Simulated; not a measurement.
This script for the interaction energy of a dimer with the counterpoise correction of H₄SSi, SMILES [SiH3]S with the program, Python API holds a mistake.

`run_dimer.py`
```python
import dft as az

SETTINGS = {
    "basis": "cc-pVDZ",
    "method": "mp2",
}

FIRST = [
    ("Si", (-0.14, -0.3243, -0.419)),
    ("S", (0.8772, 0.0171, 1.3981)),
    ("H", (-1.6631, -0.0362, -0.1929)),
    ("H", (0.1019, -1.6563, -0.9121)),
    ("H", (0.3107, 0.6886, -1.4499)),
    ("H", (0.5135, 1.3113, 1.5759)),
]
SECOND = [
    ("Si", (-4.4987, -0.4202, -2.1316)),
    ("S", (-4.9129, 1.6473, -2.047)),
    ("H", (-3.6145, -0.7968, -0.8945)),
    ("H", (-3.8791, -0.7792, -3.3818)),
    ("H", (-5.7836, -1.2018, -1.9586)),
    ("H", (-5.512, 1.6685, -0.8307)),
]

def energy(atoms, ghosts=()):
    molecule = az.Crystal.molecule()
    for symbol, xyz in atoms:
        molecule = molecule.atom(symbol, xyz)
    calc = (
        molecule.calculation()
        .basis(gaussian=SETTINGS["basis"])
        .correlation(SETTINGS["method"])
        .hubbard("Si", "p", u_eff=4.0)
    )
    deck = calc.input()
    if ghosts:
        deck = deck.set(az.key.basis.gaussian.ghost_atoms, [{"symbol": s, "position_ang": list(xyz)} for s, xyz in ghosts])
    return az.Session.from_dict(deck).plan().execute().report["free_energy_ev"]

both = energy(FIRST + SECOND)
alone = energy(FIRST) + energy(SECOND)
ghosted = energy(FIRST, SECOND) + energy(SECOND, FIRST)
print(f"dimer {both:.6f} eV")
print(f"interaction, uncorrected   {96.485332 * (both - alone):8.3f} kJ/mol")
print(f"interaction, counterpoise  {96.485332 * (both - ghosted):8.3f} kJ/mol")
print(f"basis-set superposition    {96.485332 * (alone - ghosted):8.3f} kJ/mol")
```

```console
$ python run_dimer.py
Traceback (most recent call last):
  File "run_dimer.py", line 40, in <module>
    both = energy(FIRST + SECOND)
  File "run_dimer.py", line 38, in energy
    return az.Session.from_dict(deck).plan().execute().report["free_energy_ev"]
           ~~~~~~~~~~~~~~~~~~~~^^^^^^
dft.RefusalError: invalid value for `basis.gaussian`: such a run doesn't read hamiltonian.hubbard; remove what it names
```

What is wrong, and how is it mended?

The fault: a Hubbard U isn't read in a Gaussian basis. Mended:

`run_dimer.py`
```python
import dft as az

SETTINGS = {
    "basis": "cc-pVDZ",
    "method": "mp2",
}

FIRST = [
    ("Si", (-0.14, -0.3243, -0.419)),
    ("S", (0.8772, 0.0171, 1.3981)),
    ("H", (-1.6631, -0.0362, -0.1929)),
    ("H", (0.1019, -1.6563, -0.9121)),
    ("H", (0.3107, 0.6886, -1.4499)),
    ("H", (0.5135, 1.3113, 1.5759)),
]
SECOND = [
    ("Si", (-4.4987, -0.4202, -2.1316)),
    ("S", (-4.9129, 1.6473, -2.047)),
    ("H", (-3.6145, -0.7968, -0.8945)),
    ("H", (-3.8791, -0.7792, -3.3818)),
    ("H", (-5.7836, -1.2018, -1.9586)),
    ("H", (-5.512, 1.6685, -0.8307)),
]

def energy(atoms, ghosts=()):
    molecule = az.Crystal.molecule()
    for symbol, xyz in atoms:
        molecule = molecule.atom(symbol, xyz)
    calc = (
        molecule.calculation()
        .basis(gaussian=SETTINGS["basis"])
        .correlation(SETTINGS["method"])
    )
    deck = calc.input()
    if ghosts:
        deck = deck.set(az.key.basis.gaussian.ghost_atoms, [{"symbol": s, "position_ang": list(xyz)} for s, xyz in ghosts])
    return az.Session.from_dict(deck).plan().execute().report["free_energy_ev"]

both = energy(FIRST + SECOND)
alone = energy(FIRST) + energy(SECOND)
ghosted = energy(FIRST, SECOND) + energy(SECOND, FIRST)
print(f"dimer {both:.6f} eV")
print(f"interaction, uncorrected   {96.485332 * (both - alone):8.3f} kJ/mol")
print(f"interaction, counterpoise  {96.485332 * (both - ghosted):8.3f} kJ/mol")
print(f"basis-set superposition    {96.485332 * (alone - ghosted):8.3f} kJ/mol")
```

The mended script runs so:

```console
$ python run_dimer.py
dimer -37499.823605 eV
interaction, uncorrected      2.214 kJ/mol
interaction, counterpoise     3.655 kJ/mol
basis-set superposition       1.441 kJ/mol
```

Notes:
- Total energies depend on the basis set; only differences at equal settings carry meaning.
- The dimer is a generated trial pose of unrelaxed monomers, not a minimum, so the figure is no binding energy, and the basis set is small.
- Hardware and time: 6.2 s on 1 thread of Arm Neoverse V1, with other jobs on the host, peak memory 0.27 GiB.
